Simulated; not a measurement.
# The Al atom: HSE06 and PBE0 beside PBE, part 2 of 2

Aim: see what exact exchange does to the levels and moments, and what it costs. PBE is run first for comparison.

Plane waves with PAW, scalar-relativistic. Earlier steps stand in the parts before.

**4. PBE0**

The run with PBE0.

Input file input.yaml:

```yaml
crystal:
  lattice:
    - [14.0, 0.0, 0.0]
    - [0.0, 14.4, 0.0]
    - [0.0, 0.0, 14.8]
  atoms:
    - { symbol: Al, position: [0.5, 0.5, 0.5], spin: 1.0 }
  symmetry: { detect: false, time_reversal: true }
hamiltonian:
  xc: pbe0
  pseudopotentials:
    kind: paw
    paw:
      Al: "pseudopotentials/Al.paw"
basis:
  ecutwfc: 420
  fft_grid_basis: typed
kpoints:
  mp_grid: { grid: [1, 1, 1], shift: [0, 0, 0] }
magnetization:
  spin_polarized: true
scf:
  occupations: { method: fermi_dirac, width: 0.01 }
output:
  write_density: true
  write_potential: true
  elf: true
  volumetric_format: npy
```

Started as:

```sh
$ dft run input.yaml --threads 4 --pin off --max-ram 8192MiB --backend cpu --events-out ev --progress --plain --runs-dir out
```

Output:

```text
Warning: RAYON_NUM_THREADS=4 ignored (pool sized by the plan → 4); use --threads N
Engine: dft, x86_64-unknown-linux-gnu
Pseudopotentials: kind: paw
Pseudopotential: Al, paw, valence charge 3, recommended cutoff 420 eV (normal), <dir>
Functional definition: PBE0
  parameter a = 0.25
  parameter kappa = 0.804
  parameter beta = 0.06672455060314922
  exchange = (1 - a)*pbe_x(kappa = kappa, mu = beta*pi^2/3) + a*exact_x
  correlation = pbe_c(beta = beta)
Crystal: 1 atoms, lattice volume = 2983.680 Å³
Basis set: ecut = 420 eV, 58327 PW (Γ)
Bands: 6, of which v1, the nominal top of the filled ones, is band 2 counted from 1 (1 counted from 0)
Symmetry: 1 space group operations
k-points: 1
Non-local potential: Al, projectors of the file, l = 0: 2, l = 1: 2, l = 2: 1
PAW form: soft (Blöchl's): semilocal exchange-correlation on the pseudo side does not see the compensation charge
PAW frozen core: Al, regenerated for the run's functional, and the local potential with it (the file was generated under x = pbe(κ = 0.804, μ = 0.2195149727645171), c = pbe(β = 0.06672455060314922))
PAW one-centre angular grid: Al, 110 points (default); XC on 64 Gauss nodes
Initial density: superposition of atomic densities (neutral atoms: chi_scale 0, normalization atom)
Starting moments: Σ|m| = 1 μB on 1 of 1 site
Initial wavefunctions: pseudopotential atomic-orbital guess
Functional: x = pbe(κ = 0.804, μ = 0.2195149727645171), c = pbe(β = 0.06672455060314922), warm-up for x = 0.75 pbe(κ = 0.804, μ = 0.2195149727645171) + 0.25 exact, c = pbe(β = 0.06672455060314922)
iter 1 solved again at ethr=6.67e-6 eV; its pass at ethr=1.00e-1 eV (dr2=2.00e-4 eV) is discarded
SCF iter   1: F=—  HF=-533.951842 eV  |F-HF|=—  |Δ(HF+E_count)|=         —  Δρ=5.36e-4 (↑4.85e-4 ↓5.36e-4)  dr2=7.81e-4  dr2_m=7.10e-3  M=1.000 μB ∫|m|=1.000 μB  β_m=0.30  ethr=6.67e-6  ⟨swp⟩=20.0  Hψ=161  notcnv=4  reapply=2
eigensolver tolerance schedule calibrated: the retry pair's looser diagonalisation under-reported the residual by θ = 0.74 (0.18/decade); ethr = c·dr2/N_el runs at the constant in force after the calibration composes with the one it found (an armed cap, an earlier calibration), c = 3.2e-2
preconditioner: auto → none  [insulator: Δε(μ)=4.218 eV  Ē_g=6.113 eV  σ=0.010 eV  W_gap=0.66  n_scr=28 (ndim 8)  ℏωp=1.2 eV  f_vac=0.864  D(μ)=66.67/eV (n_scr^D=420)]
SCF iter   2: F=—  HF=-533.961600 eV  |F-HF|=—  |Δ(HF+E_count)|=   9.76e-3  Δρ=3.85e-4 (↑3.70e-4 ↓3.85e-4)  dr2=1.81e-4  dr2_m=3.88e-3  M=1.000 μB ∫|m|=1.000 μB  β_m=0.30  ethr=6.67e-6  ⟨swp⟩=5.5  Hψ=52  notcnv=0  defer=3
SCF iter   3: F=—  HF=-533.967141 eV  |F-HF|=—  |Δ(HF+E_count)|=   5.54e-3  Δρ=2.84e-4 (↑2.84e-4 ↓2.74e-4)  dr2=3.50e-5  dr2_m=2.13e-3  M=1.000 μB ∫|m|=1.000 μB  β_m=1.00  ethr=1.90e-6  ⟨swp⟩=6.0  Hψ=56  notcnv=0  defer=3
SCF iter   4: F=—  HF=-533.974284 eV  |F-HF|=—  |Δ(HF+E_count)|=   7.14e-3  Δρ=1.67e-4 (↑1.67e-4 ↓2.77e-5)  dr2=1.63e-3  dr2_m=2.24e-4  M=1.000 μB ∫|m|=1.000 μB  β_m=1.00  ethr=3.67e-7  ⟨swp⟩=6.5  Hψ=67  notcnv=0  defer=6
SCF iter   5: F=—  HF=-533.981701 eV  |F-HF|=—  |Δ(HF+E_count)|=   7.42e-3  Δρ=1.31e-3 (↑1.31e-3 ↓5.48e-5)  dr2=1.22e-1  dr2_m=1.08e-2  M=1.000 μB ∫|m|=1.000 μB  β_m=1.00  ethr=3.67e-7  ⟨swp⟩=6.0  Hψ=58  notcnv=0  defer=3
SCF iter   6: F=—  HF=-534.066153 eV  |F-HF|=—  |Δ(HF+E_count)|=   8.45e-2  Δρ=1.72e-3 (↑1.72e-3 ↓4.16e-4)  dr2=2.84e-1  dr2_m=1.29e-2  M=1.000 μB ∫|m|=1.015 μB  β_m=1.00  ethr=3.67e-7  ⟨swp⟩=8.5  Hψ=85  notcnv=0  defer=3
SCF iter   7: F=—  HF=-534.096692 eV  |F-HF|=—  |Δ(HF+E_count)|=   3.05e-2  Δρ=1.50e-3 (↑1.50e-3 ↓6.83e-4)  dr2=2.84e-1  dr2_m=7.08e-3  M=1.000 μB ∫|m|=1.034 μB  β_m=1.00  ethr=3.67e-7  ⟨swp⟩=8.0  Hψ=77  notcnv=0  defer=3
SCF iter   8: F=—  HF=-534.098895 eV  |F-HF|=—  |Δ(HF+E_count)|=   2.20e-3  Δρ=1.45e-3 (↑1.45e-3 ↓7.36e-4)  dr2=2.84e-1  dr2_m=6.14e-3  M=1.000 μB ∫|m|=1.037 μB  β_m=1.00  ethr=3.67e-7  ⟨swp⟩=6.0  Hψ=52  notcnv=0  defer=3
SCF iter   9: F=—  HF=-534.098797 eV  |F-HF|=—  |Δ(HF+E_count)|=   9.87e-5  Δρ=1.45e-3 (↑1.45e-3 ↓7.52e-4)  dr2=2.88e-1  dr2_m=5.97e-3  M=1.000 μB ∫|m|=1.037 μB  β_m=1.00  ethr=3.67e-7  ⟨swp⟩=5.0  Hψ=44  notcnv=0  defer=2
SCF iter  10: F=—  HF=-534.100790 eV  |F-HF|=—  |Δ(HF+E_count)|=   1.99e-3  Δρ=1.46e-3 (↑1.46e-3 ↓7.52e-4)  dr2=2.87e-1  dr2_m=6.05e-3  M=1.000 μB ∫|m|=1.036 μB  β_m=1.00  ethr=3.67e-7  ⟨swp⟩=5.5  Hψ=46  notcnv=0  defer=2
SCF iter  11: F=—  HF=-534.102166 eV  |F-HF|=—  |Δ(HF+E_count)|=   1.38e-3  Δρ=1.47e-3 (↑1.47e-3 ↓7.51e-4)  dr2=2.88e-1  dr2_m=6.20e-3  M=1.000 μB ∫|m|=1.036 μB  β_m=1.00  ethr=3.67e-7  ⟨swp⟩=5.0  Hψ=44  notcnv=0  defer=2
SCF iter  12: F=—  HF=-534.102181 eV  |F-HF|=—  |Δ(HF+E_count)|=   1.53e-5  Δρ=1.47e-3 (↑1.47e-3 ↓7.48e-4)  dr2=2.87e-1  dr2_m=6.20e-3  M=1.000 μB ∫|m|=1.036 μB  β_m=1.00  ethr=3.67e-7  ⟨swp⟩=3.5  Hψ=23  notcnv=0  defer=2
SCF iter  13: F=—  HF=-534.115626 eV  |F-HF|=—  |Δ(HF+E_count)|=   1.34e-2  Δρ=2.23e-3 (↑2.23e-3 ↓9.62e-4)  dr2=5.50e-1  dr2_m=1.42e-2  M=1.000 μB ∫|m|=1.029 μB  β_m=1.00  ethr=3.67e-7  ⟨swp⟩=8.0  Hψ=87  notcnv=0  defer=4
SCF iter  14: F=—  HF=-534.068957 eV  |F-HF|=—  |Δ(HF+E_count)|=   4.67e-2  Δρ=7.86e-4 (↑7.86e-4 ↓4.29e-4)  dr2=1.07e-1  dr2_m=1.87e-3  M=1.000 μB ∫|m|=1.039 μB  β_m=1.00  ethr=3.67e-7  ⟨swp⟩=9.0  Hψ=98  notcnv=0  defer=7
SCF iter  15: F=—  HF=-534.068949 eV  |F-HF|=—  |Δ(HF+E_count)|=   7.95e-6  Δρ=8.97e-5 (↑8.97e-5 ↓7.72e-5)  dr2=1.45e-3  dr2_m=2.38e-5  M=1.000 μB ∫|m|=1.043 μB  β_m=0.30  ethr=3.67e-7  ⟨swp⟩=8.0  Hψ=81  notcnv=0  defer=4
Mixer restart at iter 15: flushing history
spin-set hold released at iteration 15 (site moments' squared step at or under half its running peak, from the soft ceiling on): the magnetisation degrees of freedom join the quasi-Newton model from the next iteration; the mixer history was flushed
SCF iter  16: F=—  HF=-534.069005 eV  |F-HF|=—  |Δ(HF+E_count)|=   5.63e-5  Δρ=5.63e-5 (↑5.63e-5 ↓5.18e-5)  dr2=5.68e-4  dr2_m=1.08e-5  M=1.000 μB ∫|m|=1.043 μB  β_m=0.55  ethr=3.67e-7  ⟨swp⟩=5.5  Hψ=46  notcnv=0  defer=3
SCF iter  17: F=—  HF=-534.069244 eV  |F-HF|=—  |Δ(HF+E_count)|=   2.38e-4  Δρ=9.67e-6 (↑9.67e-6 ↓7.30e-6)  dr2=1.22e-5  dr2_m=7.01e-7  M=1.000 μB ∫|m|=1.044 μB  β_m=0.75  ethr=3.67e-7  ⟨swp⟩=5.5  Hψ=53  notcnv=0  defer=4
iter 18 solved again at ethr=3.30e-10 eV; its pass at ethr=1.28e-7 eV (dr2=3.15e-8 eV) is discarded
SCF iter  18: F=-534.069265 eV  HF=-534.069265 eV  |F-HF|=7.65e-8  |Δ(HF+E_count)|=   2.09e-5  Δρ=8.18e-7 (↑8.18e-7 ↓4.73e-7)  dr2=4.41e-8  dr2_m=5.05e-9  M=1.000 μB ∫|m|=1.044 μB  ethr=3.30e-10  ⟨swp⟩=6.0  Hψ=70  notcnv=0  defer=2
eigensolver tolerance schedule calibrated: the retry pair's looser diagonalisation under-reported the residual by θ = 0.29 (0.11/decade); ethr = c·dr2/N_el runs at the constant in force after the calibration composes with the one it found (an armed cap, an earlier calibration), c = 3.2e-2
SCF 1 converged in 18 iterations: F = -534.069265 eV  dr2 = 4.41e-8
Initial density: handed on by an earlier stage of this run
Starting moments: Σ|m| = 1 μB on 1 of 1 site; this step starts from the density that it was given
Initial wavefunctions: those handed on with the density
Functional: x = 0.75 pbe(κ = 0.804, μ = 0.2195149727645171) + 0.25 exact, c = pbe(β = 0.06672455060314922)
Exchange kernel: α = 0.2500, full range, Wigner–Seitz truncation, v(0) = 7101.2511 eV·Å³, q-mesh 1×1×1, nearest image of the exchange supercell L = 14.00 Å, pair-density grid 54×60×60, without the augmentation charges, whose exchange is taken in its separable form (sized by the pseudopotential files, 96×100×100 at the most)
Frozen-core exchange: fock
iter 1 solved again at ethr=4.74e-6 eV; its pass at ethr=1.00e-1 eV (dr2=1.73e-4 eV) is discarded
SCF iter   1: F=—  HF=-534.586439 eV  |F-HF|=—  |Δ(HF+E_count)|=         —  Δρ=7.17e-5 (↑7.17e-5 ↓2.90e-5)  dr2=5.18e-4  dr2_m=2.17e-5  M=1.000 μB ∫|m|=1.051 μB  β_m=0.30  ethr=4.74e-6  ⟨swp⟩=20.0  Hψ=137  notcnv=2
eigensolver tolerance schedule calibrated: the retry pair's looser diagonalisation under-reported the residual by θ = 0.59 (0.14/decade); ethr = c·dr2/N_el runs at the constant in force after the calibration composes with the one it found (an armed cap, an earlier calibration), c = 5.4e-2
preconditioner: auto → none  [insulator: Δε(μ)=1.882 eV  Ē_g=3.023 eV  σ=0.010 eV  W_gap=1.00  n_scr=28 (ndim 8)  ℏωp=0.7 eV  f_vac=0.881  D(μ)=0.00/eV (n_scr^D=0)]
SCF iter   2: F=—  HF=-534.587048 eV  |F-HF|=—  |Δ(HF+E_count)|=   6.09e-4  Δρ=6.59e-5 (↑6.59e-5 ↓2.12e-5)  dr2=3.17e-4  dr2_m=2.13e-5  M=1.000 μB ∫|m|=1.053 μB  β_m=0.52  ethr=4.74e-6  ⟨swp⟩=3.5  Hψ=23  notcnv=0  defer=1
SCF iter   3: F=—  HF=-534.586984 eV  |F-HF|=—  |Δ(HF+E_count)|=   6.49e-5  Δρ=1.56e-5 (↑1.56e-5 ↓5.73e-6)  dr2=1.29e-5  dr2_m=2.57e-6  M=1.000 μB ∫|m|=1.054 μB  β_m=0.59  ethr=4.74e-6  ⟨swp⟩=5.5  Hψ=35  notcnv=0  defer=1
SCF iter   4: F=—  HF=-534.586995 eV  |F-HF|=—  |Δ(HF+E_count)|=   1.16e-5  Δρ=3.37e-6 (↑2.73e-6 ↓3.37e-6)  dr2=4.21e-7  dr2_m=1.96e-7  M=1.000 μB ∫|m|=1.054 μB  β_m=0.71  ethr=1.75e-7  ⟨swp⟩=5.0  Hψ=29  notcnv=0  defer=1
SCF iter   5: F=-534.586996 eV  HF=-534.586996 eV  |F-HF|=3.22e-8  |Δ(HF+E_count)|=   7.96e-7  Δρ=7.54e-7 (↑4.21e-7 ↓7.54e-7)  dr2=1.30e-8  dr2_m=8.29e-9  M=1.000 μB ∫|m|=1.054 μB  ethr=7.33e-9  ⟨swp⟩=3.5  Hψ=24  notcnv=0  defer=1
SCF 2 converged in 5 iterations: F = -534.586996 eV  dr2 = 1.30e-8
hybrid outer 1: dexx = +8.654e-4 eV, tail = 1.36e-7 eV
Exchange kernel: α = 0.2500, full range, Wigner–Seitz truncation, v(0) = 7101.2511 eV·Å³, q-mesh 1×1×1, nearest image of the exchange supercell L = 14.00 Å, pair-density grid 54×60×60, without the augmentation charges, whose exchange is taken in its separable form (sized by the pseudopotential files, 96×100×100 at the most)
Frozen-core exchange: fock
SCF iter   1: F=—  HF=-534.586994 eV  |F-HF|=—  |Δ(HF+E_count)|=         —  Δρ=7.64e-7 (↑4.04e-7 ↓7.64e-7)  dr2=1.33e-8  dr2_m=7.96e-9  M=1.000 μB ∫|m|=1.054 μB  β_m=0.30  ethr=3.33e-8  ⟨swp⟩=20.0  Hψ=89  notcnv=2
preconditioner: auto → none  [insulator: Δε(μ)=1.897 eV  Ē_g=3.034 eV  σ=0.010 eV  W_gap=1.00  n_scr=28 (ndim 8)  ℏωp=0.7 eV  f_vac=0.886  D(μ)=0.00/eV (n_scr^D=0)]
SCF iter   2: F=-534.586994 eV  HF=-534.586994 eV  |F-HF|=1.72e-8  |Δ(HF+E_count)|=   1.87e-8  Δρ=5.79e-7 (↑3.03e-7 ↓5.79e-7)  dr2=7.81e-9  dr2_m=4.51e-9  M=1.000 μB ∫|m|=1.054 μB  ethr=4.35e-10  ⟨swp⟩=3.0  Hψ=19  notcnv=0  defer=1
SCF 3 converged in 2 iterations: F = -534.586994 eV  dr2 = 7.81e-9
hybrid outer 2: dexx = +1.783e-9 eV, tail = 2.87e-8 eV, Δε = 1.42e-4 eV (about 9.42e-5 eV left of the loop's levels)
WARN: The output density's exchange-correlation potential varies sharply where the density is thin. Do not read a vacuum level from v_tot or v_xc, or from such a field of the output density. On a cell that repeats whose density bears no net charge and no dipole along the vacuum's axis use v_es (v_loc + v_h of the components); under efield.dipole_correction with no amplitude use v_es + v_field, which holds any external_charges[].barrier, or the levels of the report's work_function block, which leave it out; under a non-zero efield.amplitude the vacuum is tilted and has no level; on a cell that repeats and bears such a dipole with no correction it is tilted too, and efield.dipole_correction with no amplitude gives each side of its ramp a level where efield: is served; in a cell that repeats whose density bears a net charge (total_charge, or a fill off its count) it is curved and has none; of a slab under crystal.periodic whose density bears no net charge use v_es, which has a level on each side, short of where the two are joined; of another it falls or rises all the way out and has none; of a slab beside external_charges read slab_vacuum_level instead, which it has where they leave it neutral. The grid or the basis barely resolves most such structure, and the values can differ between equally converged runs; as a rule a tighter scf.convergence.dr2_threshold does not remove it. Where the density itself ripples (under the LDA too) a higher basis.ecutwfc lessens it. The files hold the spikes' plane waves up to the density's cutoff. Files: v_tot_of_output_density and the like, and their columns of v_z.tsv (output.write_potential); v_xc_of_output_density and the like, and their columns of v_comp_z.tsv (output.write_potential_components). Measured: with its Gaussian average of σ = 0.25 Å subtracted twice, the exchange-correlation potential is over 0.1 eV at 4338 of the grid points where the equally averaged density (valence and model cores) is under 1e-3 e/Å³, and 3.69 eV at the most among them, at an averaged density of 6.1e-5 e/Å³. The input density's (outcome.potential() and, of a run that writes arrays, v_tot and v_xc) is over 0.1 eV, so measured, at 4317 points of its own thin density, 3.71 eV at the most. See output.write_potential in the manual, Limitations
this state was not tested for a lower state beside it, because the functional holds exact exchange (a hybrid, or Hartree-Fock), whose exchange loop this test does not read (fock_operator); the stability check (scf.self_checks: high) cannot read this state: a pseudopotential is PAW: the check reads norm-conserving sets alone
hybrid SCF converged: 2 outer / 7 inner (+18 warm-up), last move |dexx| = 1.78e-9 eV, tail = 2.87e-8 eV
Magnetization: 1.0000 μB (2.0000 up, 1.0000 down)
Absolute magnetization: 1.0628 μB (∫|ρ↑−ρ↓|, with the PAW one-centre terms)
Spin contamination: 0.0072 ħ² per cell (⟨S²⟩ above its minimum at these occupations)
Per-site moments (μB) at R_I (Å): [(0.9997970809914385, 5.775)]
Free energy (F): -534.586994 eV
Frozen-core exchange: fock
Harris-Foulkes:  -534.586994 eV  (|F-HF|=1.72e-8)
Internal energy: -534.586994 eV  (E = F + TS)
E sigma→0 (E₀):  -534.586994 eV
Fermi energy:    -2.872844 eV
--- Per-component energies (eV) ---
  E_band       = -20.840416
  E_kinetic    = 16.385306
  E_local      = -74.429783  (includes V_loc(G=0)·N_el)
  E_nonlocal   = 11.749063
  E_hartree    = 27.173480
  E_xc         = -27.134203
  E_vxc        = -17.674198  (∫ρ·V_xc dr)
  E_exx        = -3.863465  (= α·E_x^exact, valence–valence)
  E_paw        = -471.662522  (= ΣΔE_a)
  E_vpaw       = -3.490872  (= ΣTr[D̂ρ^β])
  E_aug_tail   = -0.000002  (compensation charges beyond the density's cutoff)
  E_ewald      = -12.760792
  E_core_change = -0.044075  (= ΣΔE_core)
  E_smearing   = -0.000000  (= −TS)
  E_closure    = -0.000000  (closes the sum)
  Σ components = -534.586994   (vs F -534.586994, Δ=1.14e-13)
--- Band table (eV) ---
  k-point 0 ↑: bands = ["-8.9144", "-3.8178", "-1.9210", "-1.9209"]
  k-point 0 ↓: bands = ["-8.1082", "-1.6765", "-1.6763", "-0.8944"]
  guard bands above this table: 2 of the run's 6 bands. The solve was not asked for them (output.publish_guard_bands: true or output.eigenvalues: true publishes all)
```

It took 23 s on 4 threads of Intel Xeon Platinum 8488C (Sapphire Rapids), shared host; peak memory 1.5 GiB.

Density in a lattice plane of the grid's cell (edges 14.00 and 14.80 Å, at 0.500 of the third edge), which holds Al. It is the smooth density of the valence electrons, not physical close to the nuclei.

Ten even steps from '0' (0.00 e/Å³) to '9' (0.22 e/Å³):
```
0000000000000000000000
0000000000000000000000
0000000000000000000000
0000000000000000000000
0000000000000000000000
0000000000000000000000
0000000000010000000000
0000000001353100000000
0000000003898300000000
0000000003636300000000
0000000003898300000000
0000000001353100000000
0000000000010000000000
0000000000000000000000
0000000000000000000000
0000000000000000000000
0000000000000000000000
0000000000000000000000
0000000000000000000000
0000000000000000000000
```
Columns run along the first of these edges and rows up along the second, over one cell in 22 and 20 even steps from the bottom left corner. Atoms in the plane (fractional): Al at (0.50, 0.50).

Spin density (up less down) in a lattice plane of the grid's cell (edges 14.00 and 14.80 Å, at 0.500 of the third edge), which holds Al.

Values in e/Å³, 12 rows by 12 columns:
```
 0.00  0.00  0.00  0.00  0.00  0.00  0.00  0.00  0.00  0.00  0.00  0.00
 0.00  0.00  0.00  0.00  0.00  0.00  0.00  0.00  0.00  0.00  0.00  0.00
 0.00  0.00  0.00  0.00  0.00  0.00  0.00  0.00  0.00  0.00  0.00  0.00
 0.00  0.00  0.00  0.00  0.00  0.01  0.01  0.00  0.00  0.00  0.00  0.00
 0.00  0.00  0.00  0.00  0.00  0.03  0.11  0.03  0.00  0.00  0.00  0.00
 0.00  0.00  0.00  0.00  0.00 -0.01  0.00 -0.01  0.00  0.00  0.00  0.00
 0.00  0.00  0.00  0.00  0.00  0.03  0.11  0.03  0.00  0.00  0.00  0.00
 0.00  0.00  0.00  0.00  0.00  0.00  0.01  0.01  0.00  0.00  0.00  0.00
 0.00  0.00  0.00  0.00  0.00  0.00  0.00  0.00  0.00  0.00  0.00  0.00
 0.00  0.00  0.00  0.00  0.00  0.00  0.00  0.00  0.00  0.00  0.00  0.00
 0.00  0.00  0.00  0.00  0.00  0.00  0.00  0.00  0.00  0.00  0.00  0.00
 0.00  0.00  0.00  0.00  0.00  0.00  0.00  0.00  0.00  0.00  0.00  0.00
```
Columns run along the first of these edges and rows up along the second, over one cell in 12 and 12 even steps from the bottom left corner. Atoms in the plane (fractional): Al at (0.50, 0.50).

**5. The functionals compared**

```csv
functional,gap between levels,Fermi energy (eV),magnetic state,SCF cycles,exchange loops,CPU time
PBE,0.33 eV,-2.841,total moment 1.00 μB,178,-,13 min
HSE06,1.15 eV,-2.863,total moment 1.00 μB,25,2,61 s
PBE0,1.90 eV,-2.873,total moment 1.00 μB,25,2,67 s
```

**6. Results**

What follows sums up all 2 parts.

| quantity | value |
| --- | --- |
| PBE: gap | 0.33 eV |
| PBE: magnetic state | total moment 1.00 μB |
| HSE06: gap | 1.15 eV |
| HSE06: magnetic state | total moment 1.00 μB |
| HSE06: SCF cycles, exchange loops | 25, 2 |
| HSE06: CPU time over that of PBE | 0.076 |
| PBE0: gap | 1.90 eV |
| PBE0: magnetic state | total moment 1.00 μB |
| PBE0: SCF cycles, exchange loops | 25, 2 |
| PBE0: CPU time over that of PBE | 0.083 |
| HSE06: above the element's usual form (fcc) | 3.44 eV/atom |

The gap goes from 0.33 eV under PBE to 1.15 eV under HSE06. HSE06 took less CPU time than PBE here, which is no rule: the PBE run spent more cycles, searches or output. PBE0 gives a gap of 1.90 eV. HSE06 needed 2 outer loops of the exchange operator. The atom lies 3.44 eV above the element's usual form under HSE06 (from a run of its own). Absolute energies differ from functional to functional, by eV per atom at times, and say nothing by themselves.
